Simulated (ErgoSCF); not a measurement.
**HF/cc-pVDZ run of CH3BrMg (SMILES [CH3][Mg][Br])**

Aim: the energy change on altering one bond length of CH3BrMg at HF/cc-pVDZ, from 2 runs. 

The calculation is run with ErgoSCF 3.8.

8 further runs of the same task are left out: 5 that didn't finish, 3 set aside as unsound or not needed.

**1. The molecule**

The species is CH3BrMg (6 atoms), meant as a singlet with charge 0. As SMILES, `[CH3][Mg][Br]`. The coordinates come from a PBE0-D4/def2-TZVP relaxation.

Bond lengths: C1–Mg2 2.067 Å, Mg2–Br3 2.345 Å, C1–H4 1.094 Å, C1–H5 1.094 Å, C1–H6 1.094 Å. Angles: C1–Mg2–Br3 180.0°, Mg2–C1–H4 111.4°, Mg2–C1–H5 111.4°, Mg2–C1–H6 111.4°, H4–C1–H5 107.5°, H4–C1–H6 107.5°, H5–C1–H6 107.5°.

**2. A single-point energy at HF/cc-pVDZ**

File molecule.xyz:

```xyz
6
CH3BrMg
C     -0.585100     0.487000    -0.428300
Mg     0.805100    -0.681600     0.559300
Br     2.382500    -2.007200     1.679800
H     -1.483300    -0.085400    -0.676800
H     -0.180100     0.884800    -1.363200
H     -0.897100     1.338500     0.183000
```

File job.ego:

```
# single point, CH3BrMg
set_nthreads(1)
molecule "molecule.xyz"
spin_polarization = 0
basis = "cc-pVDZ"
tmpdir = "."
scf.max_number_of_iterations = 120
scf.output_mulliken_pop = 1
scf.use_diagonalization = 1
run "HF"
```

The basis set cc-pVDZ is read from a file made from the Basis Set Exchange's data (not shown).

Command:

```sh
$ ergo job.ego
```

Log:

```text
INMA ERGO version 3.8
INMA reading input from file job.ego
INMA  spin_polarization := 0
INMA  basis := cc-pVDZ
INMA Basis really set to cc-pVDZ
INMA  max_number_of_iterations := 120
INMA  output_mulliken_pop := 1
INMA  use_diagonalization := 1
INMA running HF
INMA Running HF
INSC SCF_general constructor, number of basis functions: 74
INSC Min internuclear distance:      2.06671 a.u.  =      1.09366 Angstrom
INSC Max internuclear distance:      9.29455 a.u.  =      4.91846 Angstrom
INSC Euclidean norm of overlap matrix =          6.47338168401  (acc 1.49e-08)
INSC Euclidean norm of invCholFactor after truncation =         13.53342555566
INSC Beginning of SCF cycle 1
INSC nuclearEnergy, energy_2el, energy = 166.421376, 495.735479, -1391.812069
INSC Energy   1 =      -1391.81206938909
INSC maxabs FDS-SDF is     9.51
INDE E_HOMO =         -6.09304482131
INDE E_LUMO =         -6.09304480800
INSC Beginning of SCF cycle 2
INSC nuclearEnergy, energy_2el, energy = 166.421376, 1441.637458, -2774.761668
INSC Energy   2 =      -2774.76166764332
INSC maxabs FDS-SDF is    0.462
INSC using DIIS to get combined Fock matrix, number of iters used for DIIS:  2
INDE E_HOMO =         -1.11859941650
INDE E_LUMO =         -0.88212778341
INSC Beginning of SCF cycle 3
INSC nuclearEnergy, energy_2el, energy = 166.421376, 908.301049, -2600.203317
INSC Energy   3 =      -2600.20331739720  ( diff    174.558350246118607 )
INSC maxabs FDS-SDF is      3.5
INSC restarting DIIS because energy did not improve.
INSC mixing best Fock matrix so far with next one, stepLength =   0.400000
INDE E_HOMO =         -2.31681293380
INDE E_LUMO =         -2.15259615959
INSC Beginning of SCF cycle 4
INSC nuclearEnergy, energy_2el, energy = 166.421376, 1439.415253, -2775.805599
INSC Energy   4 =      -2775.80559911701  ( diff     -1.043931473694101 )
INSC maxabs FDS-SDF is    0.443
INSC mixing best Fock matrix so far with next one, stepLength =   0.400000
INSC increased steplength by factor 1.1, stepLength =   0.440000
INDE E_HOMO =         -0.79038917499
INDE E_LUMO =         -0.48856246357
INSC Beginning of SCF cycle 5
INSC nuclearEnergy, energy_2el, energy = 166.421376, 1334.170843, -2807.346892
INSC Energy   5 =      -2807.34689169088  ( diff    -31.541292573869669 )
INSC maxabs FDS-SDF is     0.85
INSC mixing best Fock matrix so far with next one, stepLength =   0.440000
INSC increased steplength by factor 1.1, stepLength =   0.484000
INDE E_HOMO =         -0.46229767903
INDE E_LUMO =         -0.14196561350
INSC Beginning of SCF cycle 6
INSC nuclearEnergy, energy_2el, energy = 166.421376, 1316.957565, -2809.805487
INSC Energy   6 =      -2809.80548676556  ( diff     -2.458595074673212 )
INSC maxabs FDS-SDF is    0.691
INSC mixing best Fock matrix so far with next one, stepLength =   0.484000
INSC increased steplength by factor 1.1, stepLength =   0.532400
INDE E_HOMO =         -0.30551353816
INDE E_LUMO =          0.00191553260
INSC Beginning of SCF cycle 7
INSC nuclearEnergy, energy_2el, energy = 166.421376, 1294.635409, -2811.177837
INSC Energy   7 =      -2811.17783710558  ( diff     -1.372350340022876 )
INSC maxabs FDS-SDF is    0.446
INSC mixing best Fock matrix so far with next one, stepLength =   0.532400
INSC increased steplength by factor 1.1, stepLength =   0.585640
INDE E_HOMO =         -0.24963158108
INDE E_LUMO =          0.04771031906
INSC Beginning of SCF cycle 8
INSC nuclearEnergy, energy_2el, energy = 166.421376, 1278.538911, -2811.606836
INSC Energy   8 =      -2811.60683638467  ( diff     -0.428999279091840 )
INSC maxabs FDS-SDF is    0.204
INSC using DIIS to get combined Fock matrix, number of iters used for DIIS:  1
INDE E_HOMO =         -0.34854213174
INDE E_LUMO =          0.06568243832
INSC Beginning of SCF cycle 9
INSC nuclearEnergy, energy_2el, energy = 166.421376, 1267.639541, -2811.683261
INSC Energy   9 =      -2811.68326148768  ( diff     -0.076425103010479 )
INSC maxabs FDS-SDF is   0.0376
INSC using DIIS to get combined Fock matrix, number of iters used for DIIS:  2
INDE E_HOMO =         -0.37359140939
INDE E_LUMO =          0.05050998073
INSC Beginning of SCF cycle 10
INSC nuclearEnergy, energy_2el, energy = 166.421376, 1270.146052, -2811.687952
INSC Energy  10 =      -2811.68795237533  ( diff     -0.004690887650213 )
INSC maxabs FDS-SDF is  0.00452
INSC using DIIS to get combined Fock matrix, number of iters used for DIIS:  3
INDE E_HOMO =         -0.37678360882
INDE E_LUMO =          0.04827342076
INSC Beginning of SCF cycle 11
INSC nuclearEnergy, energy_2el, energy = 166.421376, 1269.716163, -2811.688231
INSC Energy  11 =      -2811.68823052423  ( diff     -0.000278148897451 )
INSC maxabs FDS-SDF is   0.0017
INSC using DIIS to get combined Fock matrix, number of iters used for DIIS:  4
INDE E_HOMO =         -0.37719290906
INDE E_LUMO =          0.04842380198
INSC Beginning of SCF cycle 12
INSC nuclearEnergy, energy_2el, energy = 166.421376, 1269.806318, -2811.688255
INSC Energy  12 =      -2811.68825548776  ( diff     -0.000024963531359 )
INSC maxabs FDS-SDF is 0.000358
INSC using DIIS to get combined Fock matrix, number of iters used for DIIS:  5
INDE E_HOMO =         -0.37739072591
INDE E_LUMO =          0.04818574968
INSC Beginning of SCF cycle 13
INSC nuclearEnergy, energy_2el, energy = 166.421376, 1269.809454, -2811.688258
INSC Energy  13 =      -2811.68825780285  ( diff     -0.000002315085112 )
INSC maxabs FDS-SDF is 0.000131
INSC using DIIS to get combined Fock matrix, number of iters used for DIIS:  6
INDE E_HOMO =         -0.37743998236
INDE E_LUMO =          0.04817745702
INSC Beginning of SCF cycle 14
INSC nuclearEnergy, energy_2el, energy = 166.421376, 1269.804419, -2811.688258
INSC Energy  14 =      -2811.68825805757  ( diff     -0.000000254721272 )
INSC maxabs FDS-SDF is 3.05e-05
INSC using DIIS to get combined Fock matrix, number of iters used for DIIS:  7
INDE E_HOMO =         -0.37741159973
INDE E_LUMO =          0.04817475365
INSC Beginning of SCF cycle 15
INSC nuclearEnergy, energy_2el, energy = 166.421376, 1269.803834, -2811.688258
INSC Energy  15 =      -2811.68825806950  ( diff     -0.000000011936208 )
INSC maxabs FDS-SDF is 6.24e-06
INSC using DIIS to get combined Fock matrix, number of iters used for DIIS:  8
INDE E_HOMO =         -0.37742390854
INDE E_LUMO =          0.04816959779
INSC Beginning of SCF cycle 16
INSC nuclearEnergy, energy_2el, energy = 166.421376, 1269.803855, -2811.688258
INSC Energy  16 =      -2811.68825807037  ( diff     -0.000000000861291 )
INSC maxabs FDS-SDF is 2.24e-06
INSC using DIIS to get combined Fock matrix, number of iters used for DIIS:  9
INDE E_HOMO =         -0.37742197792
INDE E_LUMO =          0.04816978187
INSC Beginning of SCF cycle 17
INSC nuclearEnergy, energy_2el, energy = 166.421376, 1269.803869, -2811.688258
INSC Energy  17 =      -2811.68825807044  ( diff     -0.000000000072760 )
INSC maxabs FDS-SDF is 3.58e-07
INSC using DIIS to get combined Fock matrix, number of iters used for DIIS: 10
INDE E_HOMO =         -0.37742183932
INDE E_LUMO =          0.04816999988
INSC Beginning of SCF cycle 18
INSC nuclearEnergy, energy_2el, energy = 166.421376, 1269.803868, -2811.688258
INSC Energy  18 =      -2811.68825807044  ( diff     -0.000000000001819 )
INSC maxabs FDS-SDF is 1.05e-07
RESC CONVERGED after  18 iterations.
RESC FINAL ENERGY:      -2811.68825807044
TISC Main SCF loop took    111.51 usr cpu s       0.09 sys cpu s     111.68 wall s
INSC SCF: dipole_moment_x [atomic units] =      -0.57052977
INSC SCF: dipole_moment_y [atomic units] =       0.47923895
INSC SCF: dipole_moment_z [atomic units] =      -0.40519126
INSC Sum of Mulliken charges (electrons):      56.0000000
INSC Mulliken charge of atom 0 =      -0.3856577
INSC Mulliken charge of atom 1 =       0.6783735
INSC Mulliken charge of atom 2 =      -0.4058987
INSC Mulliken charge of atom 3 =       0.0377252
INSC Mulliken charge of atom 4 =       0.0377342
INSC Mulliken charge of atom 5 =       0.0377234
INSC Sum of Mulliken atomic charges:      -0.0000000
```

Run time: 1.9 min. Hardware: 1 thread of Intel Xeon 6975P-C (Granite Rapids), shared host; peak memory 0.26 GiB.

**3. The distorted shape at the same level**

File input.ego:

```
set_nthreads(1)
molecule_inline
C   -1.22046450   0.80755178  -0.54439986
Mg   1.40663276  -1.40078217   1.32189366
Br   4.38748675  -3.90580312   3.43933178
H   -2.91781650  -0.27412745  -1.01399680
H   -0.34033968   1.67202968  -2.57607465
H   -1.81005905   2.41665358   0.61078972
EOF
charge = 0
scf.max_number_of_iterations = 120
tmpdir = "."
spin_polarization = 0
basis = "cc-pVDZ"
scf.output_mulliken_pop = 1
scf.use_diagonalization = 1
run "HF"
```

The basis set cc-pVDZ is read from a file made from the Basis Set Exchange's data (not shown).

Command:

```sh
$ ergo input.ego
```

Log:

```text
INMA ERGO version 3.8
INMA reading input from file input.ego
INMA C (charge=6.0) -1.220465 0.807552 -0.544400
INMA Mg (charge=12.0) 1.406633 -1.400782 1.321894
INMA Br (charge=35.0) 4.387487 -3.905803 3.439332
INMA H (charge=1.0) -2.917816 -0.274127 -1.013997
INMA H (charge=1.0) -0.340340 1.672030 -2.576075
INMA H (charge=1.0) -1.810059 2.416654 0.610790
INMA  charge := 0
INMA  max_number_of_iterations := 120
INMA  spin_polarization := 0
INMA  basis := cc-pVDZ
INMA Basis really set to cc-pVDZ
INMA  output_mulliken_pop := 1
INMA  use_diagonalization := 1
INMA running HF
INMA Running HF
INSC SCF_general constructor, number of basis functions: 74
INSC Min internuclear distance:      2.06671 a.u.  =      1.09366 Angstrom
INSC Max internuclear distance:      9.46835 a.u.  =      5.01044 Angstrom
INSC Euclidean norm of overlap matrix =          6.31517715389  (acc 1.49e-08)
INSC Euclidean norm of invCholFactor after truncation =         13.49211355613
INSC Beginning of SCF cycle 1
INSC nuclearEnergy, energy_2el, energy = 165.831749, 493.781128, -1391.572637
INSC Energy   1 =      -1391.57263652704
INSC maxabs FDS-SDF is     9.51
INDE E_HOMO =         -6.09825971319
INDE E_LUMO =         -6.09825807280
INSC Beginning of SCF cycle 2
INSC nuclearEnergy, energy_2el, energy = 165.831749, 1441.641346, -2775.055880
INSC Energy   2 =      -2775.05587970732
INSC maxabs FDS-SDF is    0.462
INSC using DIIS to get combined Fock matrix, number of iters used for DIIS:  2
INDE E_HOMO =         -1.09304615565
INDE E_LUMO =         -0.86826371425
INSC Beginning of SCF cycle 3
INSC nuclearEnergy, energy_2el, energy = 165.831749, 906.352437, -2601.161354
INSC Energy   3 =      -2601.16135379871  ( diff    173.894525908605829 )
INSC maxabs FDS-SDF is     3.48
INSC restarting DIIS because energy did not improve.
INSC mixing best Fock matrix so far with next one, stepLength =   0.400000
INDE E_HOMO =         -2.31919114505
INDE E_LUMO =         -2.15497424595
INSC Beginning of SCF cycle 4
INSC nuclearEnergy, energy_2el, energy = 165.831749, 1439.415250, -2776.100732
INSC Energy   4 =      -2776.10073239588  ( diff     -1.044852688559786 )
INSC maxabs FDS-SDF is    0.446
INSC mixing best Fock matrix so far with next one, stepLength =   0.400000
INSC increased steplength by factor 1.1, stepLength =   0.440000
INDE E_HOMO =         -0.74944228113
INDE E_LUMO =         -0.49024985173
INSC Beginning of SCF cycle 5
INSC nuclearEnergy, energy_2el, energy = 165.831749, 1334.156667, -2807.246717
INSC Energy   5 =      -2807.24671650488  ( diff    -31.145984108998164 )
INSC maxabs FDS-SDF is     0.85
INSC mixing best Fock matrix so far with next one, stepLength =   0.440000
INSC increased steplength by factor 1.1, stepLength =   0.484000
INDE E_HOMO =         -0.44433226667
INDE E_LUMO =         -0.13799718828
INSC Beginning of SCF cycle 6
INSC nuclearEnergy, energy_2el, energy = 165.831749, 1316.585296, -2809.783321
INSC Energy   6 =      -2809.78332076174  ( diff     -2.536604256865303 )
INSC maxabs FDS-SDF is    0.692
INSC mixing best Fock matrix so far with next one, stepLength =   0.484000
INSC increased steplength by factor 1.1, stepLength =   0.532400
INDE E_HOMO =         -0.30319623628
INDE E_LUMO =          0.00369082963
INSC Beginning of SCF cycle 7
INSC nuclearEnergy, energy_2el, energy = 165.831749, 1294.144688, -2811.162446
INSC Energy   7 =      -2811.16244579228  ( diff     -1.379125030537580 )
INSC maxabs FDS-SDF is    0.446
INSC mixing best Fock matrix so far with next one, stepLength =   0.532400
INSC increased steplength by factor 1.1, stepLength =   0.585640
INDE E_HOMO =         -0.24777298251
INDE E_LUMO =          0.04746928245
INSC Beginning of SCF cycle 8
INSC nuclearEnergy, energy_2el, energy = 165.831749, 1277.984726, -2811.593519
INSC Energy   8 =      -2811.59351901948  ( diff     -0.431073227196975 )
INSC maxabs FDS-SDF is    0.203
INSC using DIIS to get combined Fock matrix, number of iters used for DIIS:  1
INDE E_HOMO =         -0.34906901711
INDE E_LUMO =          0.06424021814
INSC Beginning of SCF cycle 9
INSC nuclearEnergy, energy_2el, energy = 165.831749, 1267.052918, -2811.670502
INSC Energy   9 =      -2811.67050217380  ( diff     -0.076983154319350 )
INSC maxabs FDS-SDF is   0.0375
INSC using DIIS to get combined Fock matrix, number of iters used for DIIS:  2
INDE E_HOMO =         -0.37429882003
INDE E_LUMO =          0.04890683094
INSC Beginning of SCF cycle 10
INSC nuclearEnergy, energy_2el, energy = 165.831749, 1269.555761, -2811.675313
INSC Energy  10 =      -2811.67531268858  ( diff     -0.004810514785277 )
INSC maxabs FDS-SDF is  0.00455
INSC using DIIS to get combined Fock matrix, number of iters used for DIIS:  3
INDE E_HOMO =         -0.37766820558
INDE E_LUMO =          0.04646862687
INSC Beginning of SCF cycle 11
INSC nuclearEnergy, energy_2el, energy = 165.831749, 1269.114643, -2811.675635
INSC Energy  11 =      -2811.67563509187  ( diff     -0.000322403286646 )
INSC maxabs FDS-SDF is  0.00174
INSC using DIIS to get combined Fock matrix, number of iters used for DIIS:  4
INDE E_HOMO =         -0.37821103783
INDE E_LUMO =          0.04656797859
INSC Beginning of SCF cycle 12
INSC nuclearEnergy, energy_2el, energy = 165.831749, 1269.206363, -2811.675666
INSC Energy  12 =      -2811.67566647650  ( diff     -0.000031384630347 )
INSC maxabs FDS-SDF is 0.000442
INSC using DIIS to get combined Fock matrix, number of iters used for DIIS:  5
INDE E_HOMO =         -0.37839864151
INDE E_LUMO =          0.04629989169
INSC Beginning of SCF cycle 13
INSC nuclearEnergy, energy_2el, energy = 165.831749, 1269.207599, -2811.675670
INSC Energy  13 =      -2811.67566981530  ( diff     -0.000003338798251 )
INSC maxabs FDS-SDF is 0.000163
INSC using DIIS to get combined Fock matrix, number of iters used for DIIS:  6
INDE E_HOMO =         -0.37847162595
INDE E_LUMO =          0.04628311402
INSC Beginning of SCF cycle 14
INSC nuclearEnergy, energy_2el, energy = 165.831749, 1269.201504, -2811.675670
INSC Energy  14 =      -2811.67567017277  ( diff     -0.000000357468707 )
INSC maxabs FDS-SDF is 3.95e-05
INSC using DIIS to get combined Fock matrix, number of iters used for DIIS:  7
INDE E_HOMO =         -0.37843109461
INDE E_LUMO =          0.04628353143
INSC Beginning of SCF cycle 15
INSC nuclearEnergy, energy_2el, energy = 165.831749, 1269.200789, -2811.675670
INSC Energy  15 =      -2811.67567018928  ( diff     -0.000000016510057 )
INSC maxabs FDS-SDF is 6.86e-06
INSC using DIIS to get combined Fock matrix, number of iters used for DIIS:  8
INDE E_HOMO =         -0.37844360707
INDE E_LUMO =          0.04627753137
INSC Beginning of SCF cycle 16
INSC nuclearEnergy, energy_2el, energy = 165.831749, 1269.200827, -2811.675670
INSC Energy  16 =      -2811.67567019051  ( diff     -0.000000001231456 )
INSC maxabs FDS-SDF is 2.61e-06
INSC using DIIS to get combined Fock matrix, number of iters used for DIIS:  9
INDE E_HOMO =         -0.37844151635
INDE E_LUMO =          0.04627783468
INSC Beginning of SCF cycle 17
INSC nuclearEnergy, energy_2el, energy = 165.831749, 1269.200849, -2811.675670
INSC Energy  17 =      -2811.67567019060  ( diff     -0.000000000094587 )
INSC maxabs FDS-SDF is 4.02e-07
INSC using DIIS to get combined Fock matrix, number of iters used for DIIS: 10
INDE E_HOMO =         -0.37844134707
INDE E_LUMO =          0.04627807846
INSC Beginning of SCF cycle 18
INSC nuclearEnergy, energy_2el, energy = 165.831749, 1269.200848, -2811.675670
INSC Energy  18 =      -2811.67567019060  ( diff     -0.000000000000909 )
INSC maxabs FDS-SDF is 1.13e-07
RESC CONVERGED after  18 iterations.
RESC FINAL ENERGY:      -2811.67567019060
TISC Main SCF loop took    111.43 usr cpu s       0.06 sys cpu s     111.62 wall s
INSC SCF: dipole_moment_x [atomic units] =      -0.58360282
INSC SCF: dipole_moment_y [atomic units] =       0.44260458
INSC SCF: dipole_moment_z [atomic units] =      -0.33561024
INSC Sum of Mulliken charges (electrons):      56.0000000
INSC Mulliken charge of atom 0 =      -0.4226693
INSC Mulliken charge of atom 1 =       0.6895483
INSC Mulliken charge of atom 2 =      -0.4041999
INSC Mulliken charge of atom 3 =       0.0465541
INSC Mulliken charge of atom 4 =       0.0442144
INSC Mulliken charge of atom 5 =       0.0465524
INSC Sum of Mulliken atomic charges:       0.0000000
```

It took 1.9 min on 1 thread of Intel Xeon 6975P-C (Granite Rapids), shared host; peak memory 0.26 GiB.

**4. Summary of results**

Level: HF/cc-pVDZ.

| quantity | value |
| --- | --- |
| first shape: total energy | -2811.68826 Eh |
| first shape: dipole moment | 2.16 D |
| distorted shape: total energy | -2811.67567 Eh |
| distorted shape: dipole moment | 2.05 D |
| energy change with the C1–H5 bond stretched from 1.094 to 1.258 Å | 0.343 eV |

**Reading.** With the C1–H5 bond stretched from 1.094 to 1.258 Å the energy rises by 0.34 eV (33.0 kJ/mol). The first shape isn't relaxed at this level, so the change isn't measured from a minimum. Mulliken charges (distorted shape) run from -0.42 on C1 to +0.69 on Mg2.
